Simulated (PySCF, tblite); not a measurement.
# C5H9Se radical: geometry, infrared bands and EPR parameters

What infrared bands and EPR parameters should C5H9Se radical (`CC[C]1C[Se]C1`) show?

Programs: tblite 0.8.0 and PySCF 2.14.0, with density-fitted response routines of our own. Each step states its level of theory. These are calculated values for one molecule in the gas phase, unless marked as measured. Atoms count from 0, in the outputs and in this text.

**1. Starting geometry**

15 atoms, charge 0, multiplicity 2; geometry from: force field or distance geometry start.

Bonds of the start (Å): C0–C1 1.53, C1–C2 1.48, C2–C3 1.47, C3–Se4 1.97, Se4–C5 1.97, C5–C2 1.50, C0–H6 1.10, C0–H7 1.10, C0–H8 1.12, C1–H9 1.10, C1–H10 1.12, C3–H11 1.12, C3–H12 1.10, C5–H13 1.12, C5–H14 1.11.

**2. Relaxing the molecule with GFN2-xTB**

What the job is given:

```
{"job": {"kind": "relax", "xc": "GFN2-xTB", "basis": "xTB"}, "charge": 0, "multiplicity": 2}
C      1.943100    -0.367900    -0.160800
C      0.779700     0.518700    -0.618800
C     -0.317700     0.347900     0.360900
C     -0.945200    -0.966400     0.576200
Se    -2.311800    -0.036900     1.641700
C     -1.668900     0.929900     0.051000
H      1.695800    -1.396600    -0.463400
H      2.922700    -0.007400    -0.495100
H      1.908800    -0.346200     0.956800
H      0.515300     0.355300    -1.669300
H      1.166600     1.566200    -0.491100
H     -0.434600    -1.705400     1.246400
H     -1.458100    -1.478000    -0.251900
H     -2.155300     0.559700    -0.882500
H     -1.644900     2.035000     0.177800
```

On the command line:

```bash
$ OMP_NUM_THREADS=1 python probes_run.py task.json out
```

The driver reads the jobs from task.json and runs them one after another.

Log:

```text
step      E/eV     max force
  0    -498.88592    3.407
  1    -499.27700    2.165
  2    -499.46311    1.055
  3    -499.58252    0.652
  4    -499.62413    0.656
  5    -499.67057    0.593
  6    -499.71849    0.558
  7    -499.75916    0.562
  8    -499.78586    0.445
  9    -499.80622    0.517
 10    -499.82906    0.616
 11    -499.85977    0.600
 12    -499.89013    0.447
 13    -499.90969    0.338
 14    -499.92095    0.317
 15    -499.92883    0.238
 16    -499.93540    0.181
 17    -499.94194    0.220
 18    -499.94795    0.206
 19    -499.95421    0.186
 20    -499.96127    0.213
 21    -499.96842    0.215
 22    -499.97390    0.145
 23    -499.97739    0.131
 24    -499.97996    0.114
 25    -499.98215    0.122
 26    -499.98390    0.109
 27    -499.98512    0.074
 28    -499.98588    0.087
 29    -499.98650    0.071
 30    -499.98694    0.047
 31    -499.98721    0.037
 32    -499.98741    0.038
 33    -499.98766    0.038
 34    -499.98785    0.027
 35    -499.98800    0.030
 36    -499.98813    0.032
 37    -499.98830    0.030
 38    -499.98851    0.035
 39    -499.98874    0.044
 40    -499.98896    0.039
 41    -499.98920    0.039
 42    -499.98947    0.037
 43    -499.98974    0.045
 44    -499.99001    0.053
 45    -499.99026    0.043
 46    -499.99051    0.038
 47    -499.99073    0.029
 48    -499.99090    0.036
 49    -499.99102    0.031
 50    -499.99111    0.022
 51    -499.99120    0.023
 52    -499.99128    0.026
 53    -499.99138    0.035
 54    -499.99151    0.039
 55    -499.99170    0.036
 56    -499.99194    0.048
 57    -499.99226    0.052
 58    -499.99273    0.069
 59    -499.99343    0.095
 60    -499.99442    0.093
 61    -499.99554    0.108
 62    -499.99649    0.096
 63    -499.99717    0.068
 64    -499.99633    0.149
 65    -499.99808    0.066
 66    -499.99851    0.055
 67    -499.99990    0.135
 68    -500.00053    0.043
 69    -500.00097    0.041
 70    -500.00141    0.121
 71    -500.00207    0.040
 72    -500.00236    0.040
 73    -500.00293    0.095
 74    -500.00334    0.044
 75    -500.00356    0.044
 76    -500.00438    0.051
 77    -500.00482    0.055
 78    -500.00541    0.046
 79    -500.00573    0.036
 80    -500.00591    0.051
 81    -500.00604    0.062
 82    -500.00646    0.048
 83    -500.00695    0.051
 84    -500.00762    0.067
 85    -500.00814    0.056
 86    -500.00869    0.052
 87    -500.00932    0.058
 88    -500.00940    0.077
 89    -500.01000    0.029
 90    -500.01023    0.026
 91    -500.01053    0.048
 92    -500.01067    0.025
 93    -500.01076    0.027
 94    -500.01089    0.027
 95    -500.01095    0.032
 96    -500.01107    0.024
 97    -500.01113    0.021
 98    -500.01116    0.018
 99    -500.01119    0.018
100    -500.01123    0.015
101    -500.01127    0.019
102    -500.01131    0.024
103    -500.01137    0.031
104    -500.01146    0.029
105    -500.01158    0.031
106    -500.01175    0.032
107    -500.01194    0.037
108    -500.01213    0.035
109    -500.01227    0.030
110    -500.01237    0.027
111    -500.01248    0.026
112    -500.01265    0.033
113    -500.01288    0.029
114    -500.01304    0.024
115    -500.01313    0.026
116    -500.01319    0.022
117    -500.01324    0.024
118    -500.01328    0.017
119    -500.01331    0.011
120    -500.01334    0.013
121    -500.01336    0.012
122    -500.01340    0.012
123    -500.01344    0.013
124    -500.01350    0.016
125    -500.01358    0.018
126    -500.01368    0.024
127    -500.01379    0.029
128    -500.01389    0.033
129    -500.01402    0.032
130    -500.01421    0.038
131    -500.01452    0.043
132    -500.01491    0.043
133    -500.01528    0.053
134    -500.01558    0.045
135    -500.01577    0.057
136    -500.01602    0.030
137    -500.01636    0.029
138    -500.01661    0.031
139    -500.01681    0.032
140    -500.01694    0.023
141    -500.01704    0.021
142    -500.01708    0.019
143    -500.01713    0.019
144    -500.01714    0.009
```

Hardware: 1 thread of Arm Neoverse V1, shared host.

Relaxation path: (not every step is listed)

| step | energy from step 0 (eV) | largest force (eV/Å) |
| --- | --- | --- |
| 0 | 0.0000 | 3.4067 |
| 1 | -0.3911 | 2.1653 |
| 2 | -0.5772 | 1.0549 |
| 3 | -0.6966 | 0.6517 |
| 4 | -0.7382 | 0.6564 |
| 5 | -0.7846 | 0.5926 |
| 6 | -0.8326 | 0.5575 |
| 7 | -0.8732 | 0.5616 |
| 8 | -0.8999 | 0.4448 |
| 21 | -1.0825 | 0.2150 |
| 34 | -1.1019 | 0.0269 |
| 47 | -1.1048 | 0.0290 |
| 60 | -1.1085 | 0.0927 |
| 73 | -1.1170 | 0.0951 |
| 86 | -1.1228 | 0.0524 |
| 99 | -1.1253 | 0.0176 |
| 112 | -1.1267 | 0.0334 |
| 125 | -1.1277 | 0.0180 |
| 138 | -1.1307 | 0.0310 |
| 139 | -1.1309 | 0.0322 |
| 140 | -1.1310 | 0.0231 |
| 141 | -1.1311 | 0.0207 |
| 142 | -1.1312 | 0.0192 |
| 143 | -1.1312 | 0.0190 |
| 144 | -1.1312 | 0.0087 |

Distances of close pairs at the start and the end, largest changes first:

| bond | before (Å) | after (Å) | change (Å) |
| --- | --- | --- | --- |
| C3–Se4 | 1.966 | 1.998 | +0.032 |
| C1–H10 | 1.124 | 1.093 | -0.031 |
| C0–H8 | 1.118 | 1.087 | -0.031 |
| Se4–C5 | 1.969 | 1.997 | +0.027 |
| C3–H11 | 1.121 | 1.094 | -0.026 |
| C5–H13 | 1.116 | 1.094 | -0.022 |
| C2–C5 | 1.503 | 1.484 | -0.020 |
| C5–H14 | 1.113 | 1.095 | -0.018 |

The final coordinates are the input of the step that follows.

**3. Vibrational analysis with GFN2-xTB**

What the job is given:

```
{"job": {"kind": "ir", "xc": "GFN2-xTB", "basis": "xTB"}, "charge": 0, "multiplicity": 2}
C      1.979601    -0.261227    -0.136680
C      0.713486     0.328445    -0.768857
C     -0.468894     0.167255     0.105153
C     -1.039099    -1.124382     0.564288
Se    -2.868036    -0.331727     0.705573
C     -1.583935     1.133073     0.266411
H      1.844051    -1.321106     0.064893
H      2.827625    -0.141567    -0.806362
H      2.203396     0.242214     0.800700
H      0.550926    -0.176320    -1.734311
H      0.862792     1.390841    -0.975820
H     -0.710922    -1.467792     1.550307
H     -0.965722    -1.954789    -0.144856
H     -1.850600     1.705228    -0.627316
H     -1.499084     1.819845     1.114968
```

Log:

```text
mode    cm-1     km/mol
  1      24.0      0.78
  2      40.4      1.80
  3     168.8      6.82
  4     190.2      2.27
  5     260.8      4.43
  6     322.5      0.49
  7     434.7      5.05
  8     542.3      8.64
  9     641.1      1.10
 10     662.0      2.08
 11     788.2      3.40
 12     802.5      7.18
 13     831.7     10.21
 14     948.4      1.41
 15     975.2      0.95
 16    1009.3     10.06
 17    1050.3      0.46
 18    1064.8      2.72
 19    1093.3     28.21
 20    1108.2     20.13
 21    1209.2      3.52
 22    1247.8      1.69
 23    1298.3      5.73
 24    1343.9      4.20
 25    1404.8      1.27
 26    1406.1      0.22
 27    1411.8     13.91
 28    1458.9      0.57
 29    1498.7      3.54
 30    1503.5      3.07
 31    2831.9     37.44
 32    2871.6     25.28
 33    2875.7     12.71
 34    2907.7      5.61
 35    2909.6     40.62
 36    2974.2     28.01
 37    3036.9     46.45
 38    3038.4     38.92
 39    3042.5     21.96
```

The strongest bands and the atoms that carry them (share of the mass-weighted mode):

| cm⁻¹ | km/mol | atoms |
| --- | --- | --- |
| 1093 | 28.2 | H11 19 %, H14 18 %, H12 15 %, H13 15 % |
| 2832 | 37.4 | H9 93 % |
| 2872 | 25.3 | H14 67 %, H13 21 % |
| 2910 | 40.6 | H13 59 %, H14 18 %, H12 13 % |
| 2974 | 28.0 | H10 92 % |
| 3037 | 46.5 | H7 79 % |
| 3038 | 38.9 | H8 52 %, H6 38 % |
| 3042 | 22.0 | H6 48 %, H8 35 %, H7 14 % |

**4. EPR parameters: B3LYP/def2-TZVP-core+pcH-1**

Settings changed since step 3:

```diff
@@ -1,2 +1,2 @@
-{"job": {"kind": "ir", "xc": "GFN2-xTB", "basis": "xTB"}, "charge": 0, "multiplicity": 2}
+{"job": {"kind": "epr", "basis": "pcH-1"}, "charge": 0, "multiplicity": 2}
 C      1.979601    -0.261227    -0.136680
```

Level: UKS B3LYP, def2-TZVP-core on Se, pcH-1 on C H, non-relativistic, mean-field spin-orbit, GIAO.

Log:

```text
UKS, coarse grid
  cycle   1  E = -2597.42979432  |g| = 1.46e+00
  cycle   2  E = -2597.41271377  |g| = 6.36e-01
  cycle   3  E = -2597.43695443  |g| = 4.11e-01
  cycle   4  E = -2597.49499529  |g| = 9.95e-02
  cycle   5  E = -2597.50071412  |g| = 1.91e-02
  cycle   6  E = -2597.50088657  |g| = 5.47e-03
  cycle   7  E = -2597.50090211  |g| = 9.80e-04
  cycle   8  E = -2597.50090227  |g| = 6.86e-04
UKS, final grid
  cycle   1  E = -2597.50089221  |g| = 8.99e-04
  cycle   2  E = -2597.50089173  |g| = 1.34e-03
  cycle   3  E = -2597.50089263  |g| = 9.91e-05
  cycle   4  E = -2597.50089263  |g| = 3.85e-05
  cycle   5  E = -2597.50089263  |g| = 1.44e-05
E = -2597.50089263 Eh   <S^2> = 0.7542 (exact 0.7500)
g shifts (ppm)      1          2          3
  rmc          -146       -146       -146
  gc              9         32         24
  oz_so       -9987        870       1295
  total      -10124        756       1173
hyperfine (MHz)  atom isotope    a_iso     a_fc   dipolar eigenvalues
    0   13C      46.39      46.38     -3.13     -2.83      5.95
    1   13C     -27.90     -27.91     -1.68     -0.44      2.12
    2   13C     111.39     111.55    -80.20    -79.31    159.51
    3   13C     -32.43     -32.44     -2.59     -0.49      3.08
    4  77Se      -2.09      -1.47    -18.35    -12.82     31.17
    5   13C     -34.12     -34.14     -2.69     -0.29      2.98
    6    1H      -2.03      -2.03     -3.54     -2.46      6.00
    7    1H       5.16       5.16     -2.40     -1.73      4.13
    8    1H      -2.77      -2.77     -4.68     -2.24      6.93
    9    1H     114.75     114.75     -4.52     -3.61      8.13
   10    1H       7.85       7.85     -5.10     -3.98      9.08
   11    1H     110.76     110.77     -4.81     -4.12      8.93
   12    1H      71.02      71.01     -4.04     -3.26      7.30
   13    1H      75.06      75.05     -4.09     -3.29      7.38
   14    1H     116.36     116.38     -4.84     -4.15      8.99
```

It took 2.5 min on 1 thread of Arm Neoverse V1, shared host; peak memory 1.2 GiB.

Principal g values 1.99220, 2.00307, 2.00349; g(iso) = 1.99959, against 2.00232 for a free electron.

Mean a(iso) over the nuclei that a row names, and the largest dipolar term of the row (other rows stand at the frozen geometry):

| nuclei | isotope | a(iso) (MHz) | a(iso) (G, at g = 2.0023) | largest dipolar term (MHz) |
| --- | --- | --- | --- | --- |
| C2 | 13C | 111.4 | 39.7 | 159.5 |
| H11, H12, H13, H14 | 1H | 93.3 | 33.3 | 9.0 |
| H9, H10 | 1H | 61.3 | 21.9 | 9.1 |
| C0 | 13C | 46.4 | 16.6 | 6.0 |
| C3, C5 | 13C | -33.3 | -11.9 | 3.1 |
| C1 | 13C | -27.9 | -10.0 | 2.1 |
| Se4 | 77Se | -2.1 | -0.7 | 31.2 |
| H6, H7, H8 | 1H | 0.1 | 0.0 | 6.9 |

Mulliken spin populations:

C0 0.02; C1 -0.07; C2 0.95; C3 -0.08; Se4 0.04; C5 -0.09; H6 0.00; H7 0.01; H8 0.00; H9 0.06; H10 0.00; H11 0.04; H12 0.04; H13 0.04; H14 0.05

In first order the couplings over 0.8 MHz of 1H give 15 distinct lines over 176.9 G, if the averaged nuclei exchange fast; the same motion can average rows kept apart here too.

Orbitals, density, ELF and potential are computed afterwards from the orbital file.

ELF in a plane through or near 8 of the atoms.

Ten even steps from '0' (0.00) to '9' (1.00):
```
0000000000000000000000000000
0000000000000000000000000000
0000000000000000000000000000
0000000000000000000000000000
0000000021000012310001110000
0000001799300136642234542100
0000004999910244157655775300
0000003999920242558523487410
0000123699820379855266276410
0001688722643543623323375300
0003999954976943776885431000
0002999955744765932463100000
0000599511588422543641000000
0000022001899610389851000000
0000000002999710278841000000
0000000001899300045420000000
0000000000132000001000000000
0000000000000000000000000000
0000000000000000000000000000
0000000000000000000000000000
```
The map spans 11.1 Å across and 9.1 Å up, centred on the molecule. Atoms in the plane (x, y in Å): C0 (-2.0, 0.1), C2 (0.5, -0.1), C3 (1.0, 1.3), Se4 (2.9, 0.7), C5 (1.7, -0.9), H6 (-2.0, 1.1), H7 (-2.9, -0.3), H10 (-0.8, -1.7).

On the surface of density 0.002 e/bohr³ the electrostatic potential runs from -1.03 V near Se4 to 0.72 V near H12.

The spin density lies nearest to C2 64 %.

**5. What came out**

| quantity | value |
| --- | --- |
| strongest single infrared mode (GFN2-xTB) | 3037 cm⁻¹, 46 km/mol |
| zero-point energy (GFN2-xTB) | 76.1 kcal/mol |
| g(iso) (B3LYP) | 1.99959 |
| ⟨S²⟩ | 0.754 (exact 0.75) |
| largest a(iso) (averaged by class) | 13C on C2, 111.4 MHz |
| potential on the surface of density 0.002 e/bohr³, 1st and 99th percentile | -1.03 V and 0.72 V |

Over 144 steps the energy fell by 1.131 eV; of the close pairs, C3–Se4 changed most, 1.966 to 1.998 Å. All 39 modes are real, so the xTB geometry is a minimum. Unscaled tight-binding wavenumbers are off by several per cent, some by more. Its intensities can rank the bands wrongly. Most of the unpaired spin sits on C2 (0.95 e). The isotropic g lies 2.7 ppt below the free-electron value. The hyperfine terms hold no scalar relativity, which the heavier nuclei need. The conformer search found further structures of the same energy, which may be mirror or relabelled copies of this one.
